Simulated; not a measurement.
**YN: a single-point run**

Aim: a sound single-point run of YN. The structure is shown as the input types it. The cell is built on a prototype (CsCl type) and needn't be the phase found in nature.

Computed with an electronic-structure code (density functional or hybrid calculation with the settings of its input, plane waves (as first typed), unless a step's input says otherwise).

**1. The system as given**

The structure is cubic, space group Pm-3m (No. 221). The conventional cell has a = 2.981 Å, b = 2.981 Å, c = 2.981 Å, α = 90.00°, β = 90.00°, γ = 90.00°. Y (site symmetry m-3m) has 8 N at 2.58 Å as nearest neighbours. N (site symmetry m-3m) has 8 Y at 2.58 Å as nearest neighbours.

Coordinates:

```cif
data_structure
_symmetry_space_group_name_H-M 'Pm-3m'
_symmetry_Int_Tables_number 221
_cell_length_a 2.9814
_cell_length_b 2.9814
_cell_length_c 2.9814
_cell_angle_alpha 90.000
_cell_angle_beta 90.000
_cell_angle_gamma 90.000
_cell_volume 26.50
loop_
_atom_site_label
_atom_site_type_symbol
_atom_site_symmetry_multiplicity
_atom_site_Wyckoff_symbol
_atom_site_fract_x
_atom_site_fract_y
_atom_site_fract_z
_atom_site_occupancy
Y1 Y 1 a 0.00000 0.00000 0.00000 1
N1 N 1 b 0.50000 0.50000 0.50000 1
```

**2. The calculation**

Input file input.yaml:

```yaml
crystal:
  lattice:
    - [2.9814450371, 0.0, 0.0]
    - [0.0, 2.9814450371, 0.0]
    - [0.0, 0.0, 2.9814450371]
  atoms:
    - { symbol: "Y", position: [0.0, 0.0, 0.0] }
    - { symbol: "N", position: [0.5, 0.5, 0.5] }
kpoints:
  mp_grid: { grid: [6, 6, 6] }
hamiltonian:
  xc: pbe
scf:
  occupations: { method: fermi_dirac, width: 0.02 }
  n_extra_bands: 4
  n_bands: 12
output:
  forces: true
  stress: true
  eigenvalues: true
```

Started as:

```sh
dft run input.yaml --threads 4 --pin off --max-ram 3686MiB --backend cpu --events-out ev --progress --plain --runs-dir out
```

What happens when this is run?

Nothing was computed: the input was turned down at the start. It says: «line 16 column 3: unknown field `n_bands`, expected one of max_iter, algorithm, n_extra_bands, self_checks, convergence, ...»

Look at the input: scf.n_bands is 12. A setting was typed under another program's name, or in the wrong section.

What to do: delete scf.n_bands.

Timing: the run behind this (2 atoms in its input) lasted 0.06 s of wall time on 4 threads (processor not recorded). The program was a development build.
